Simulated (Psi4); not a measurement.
**AgBr (silver bromide) at wB97M-V/def2-TZVPPD (core potential)**

Aim: the energy change on altering one bond length of AgBr (silver bromide) at wB97M-V/def2-TZVPPD (core potential), from 2 runs. 

Program for the calculation: Psi4 1.11.

1 further run of the same task is left out (set aside as unsound or not needed).

## 1. Starting point

AgBr: 2 atoms, total charge 0, spin state singlet. SMILES: `[Br][Ag]`. The shape is that of a PBE0-D4/def2-TZVP optimisation.

Bond lengths: Br1–Ag2 2.409 Å.

## 2. A single-point energy at wB97M-V/def2-TZVPPD (core potential)

File agbr.xyz:

```xyz
2
AgBr
Br     1.040000    -0.393400     0.519100
Ag    -1.010500     0.333200    -0.515000
```

File agbr_ase.py:

```python
import numpy as np
from ase.calculators.psi4 import Psi4
from ase.io import read

mol = read('agbr.xyz')
calc = Psi4(atoms=mol, method='wb97m-v', basis='def2-TZVPPD', memory='1600MB', num_threads=1, charge=0, multiplicity=1, label='agbr')
calc.psi4.set_options({'puream': True, 'e_convergence': 1e-09, 'd_convergence': 1e-08, 'scf_type': 'pk', 'dft_radial_points': 99, 'dft_spherical_points': 590})
mol.calc = calc

print(f'energy: {mol.get_potential_energy():.6f} eV')
```

Run with:

```bash
$ python agbr_ase.py
```

agbr.dat (excerpt; [...] marks lines left out):

```text
[...]
    !!!  WARNING: ECP capability is in beta. Please check occupations closely.  !!!
[...]
  Running in c1 symmetry.
[...]
  Nuclear repulsion =  146.096271453282725
[...]
  Multiplicity = 1
[...]
  Nalpha       = 27
  Nbeta        = 27
[...]
    Number of basis functions: 113
[...]
   @RKS iter   1: -2720.56151252988957   -1.53481e+00   1.35388e-02 DIIS/ADIIS
[...]
   @RKS iter  13: -2720.97917383365620    1.36424e-12   1.80282e-09 DIIS
[...]
    Orbital Energies [Eh]
    ---------------------
    Doubly Occupied:
       1A   -483.451841     2A    -62.756948     3A    -56.443138
       4A    -56.441431     5A    -56.441431     6A     -8.839262
       7A     -6.621998     8A     -6.615919     9A     -6.615919
      10A     -3.910779    11A     -2.703496    12A     -2.701713
      13A     -2.701713    14A     -2.696954    15A     -2.696952
      16A     -2.500363    17A     -2.496753    18A     -2.496753
      19A     -0.830347    20A     -0.497845    21A     -0.487439
      22A     -0.487439    23A     -0.476482    24A     -0.476482
      25A     -0.369123    26A     -0.344723    27A     -0.344723
[...]
  @RKS Final Energy: -2720.97917383365620
   => Energetics <=
    Nuclear Repulsion Energy =            146.0962714532827249
    One-Electron Energy =               -4136.6393503949548176
    Two-Electron Energy =                1352.0290442884552249
    DFT Exchange-Correlation Energy =     -82.6851669662577535
    Empirical Dispersion Energy =           0.0000000000000000
    VV10 Nonlocal Energy =                  0.2200277858188169
    Total Energy =                      -2720.9791738336562048
[...]
 Multipole Moments:
 ------------------------------------------------------------------------------------
     Multipole            Electronic (a.u.)      Nuclear  (a.u.)        Total (a.u.)
 ------------------------------------------------------------------------------------
 L = 1.  Multiply by 2.5417464519 to convert [e a0] to [Debye]
 Dipole X            :        -48.7385243           46.7561011           -1.9824232
 Dipole Y            :         17.2706227          -16.5681458            0.7024769
 Dipole Z            :        -24.5796188           23.5798508           -0.9997680
 Magnitude           :                                                    2.3287360
[...]
```

The script printed:

```text
energy: -74041.614663 eV
```

It took 30 s on 1 thread of AMD EPYC 7R13 (Zen 3), shared host; peak memory 0.88 GiB.

## 3. The distorted shape, same level

File calc.in:

```
memory 1.6 GB

molecule {
  Br
  Ag 1 R2

  R2 = 2.77
  symmetry c1
}

set {
  basis                def2-TZVPPD
  puream               true
  e_convergence        1e-09
  d_convergence        1e-08
  scf_type             pk
  dft_radial_points    99
  dft_spherical_points 590
}

e, wfn = energy("wb97m-v", return_wfn=True)
```

Run with:

```bash
$ psi4 -i calc.in -o calc.out -n 1
```

calc.out (excerpt; [...] marks lines left out):

```text
[...]
    !!!  WARNING: ECP capability is in beta. Please check occupations closely.  !!!
[...]
  Running in c1 symmetry.
[...]
  Nuclear repulsion =  127.040738301642605
[...]
  Multiplicity = 1
[...]
  Nalpha       = 27
  Nbeta        = 27
[...]
    Number of basis functions: 113
[...]
   @RKS iter   1: -2720.53734949838008   -1.61891e+00   1.35335e-02 DIIS/ADIIS
[...]
   @RKS iter  13: -2720.96446192969370   -5.91172e-12   5.71188e-09 DIIS
[...]
    Orbital Energies [Eh]
    ---------------------
    Doubly Occupied:
       1A   -483.437917     2A    -62.742717     3A    -56.429070
       4A    -56.427163     5A    -56.427163     6A     -8.824551
       7A     -6.607497     8A     -6.601073     9A     -6.601073
      10A     -3.920604    11A     -2.688738    12A     -2.687027
      13A     -2.687027    14A     -2.682027    15A     -2.682025
      16A     -2.508229    17A     -2.508229    18A     -2.507850
      19A     -0.806495    20A     -0.494030    21A     -0.491007
      22A     -0.491007    23A     -0.489475    24A     -0.489474
      25A     -0.355398    26A     -0.332914    27A     -0.332914
[...]
  @RKS Final Energy: -2720.96446192969370
   => Energetics <=
    Nuclear Repulsion Energy =            127.0407383016426053
    One-Electron Energy =               -4098.9029086136843034
    Two-Electron Energy =                1333.3376970602953406
    DFT Exchange-Correlation Energy =     -82.6611845355501060
    Empirical Dispersion Energy =           0.0000000000000000
    VV10 Nonlocal Energy =                  0.2211958576026955
    Total Energy =                      -2720.9644619296936980
[...]
 Multipole Moments:
 ------------------------------------------------------------------------------------
     Multipole            Electronic (a.u.)      Nuclear  (a.u.)        Total (a.u.)
 ------------------------------------------------------------------------------------
 L = 1.  Multiply by 2.5417464519 to convert [e a0] to [Debye]
 Dipole X            :          0.0000002            0.0000000            0.0000002
 Dipole Y            :          0.0000001            0.0000000            0.0000001
 Dipole Z            :         66.0399562          -63.1623507            2.8776055
 Magnitude           :                                                    2.8776055
[...]
```

Wall time 29 s (1 thread of AMD EPYC 7R13 (Zen 3), shared host); peak memory 0.83 GiB.

## 4. What came out

Level: wB97M-V/def2-TZVPPD (core potential).

| quantity | value |
| --- | --- |
| first shape: total energy | -2720.97917 Eh |
| first shape: dipole moment | 5.92 D |
| first shape: HOMO energy | -9.38 eV |
| first shape: LUMO energy | -1.54 eV |
| first shape: HOMO–LUMO gap | 7.84 eV |
| distorted shape: total energy | -2720.96446 Eh |
| distorted shape: dipole moment | 7.31 D |
| distorted shape: HOMO energy | -9.06 eV |
| distorted shape: LUMO energy | -2.00 eV |
| distorted shape: HOMO–LUMO gap | 7.06 eV |
| energy change with the Br1–Ag2 bond stretched from 2.409 to 2.770 Å | 0.400 eV |

In words: With the Br1–Ag2 bond stretched from 2.409 to 2.770 Å the energy rises by 0.40 eV (9.2 kcal/mol). The first shape isn't relaxed at this level, so the change isn't measured from a minimum.
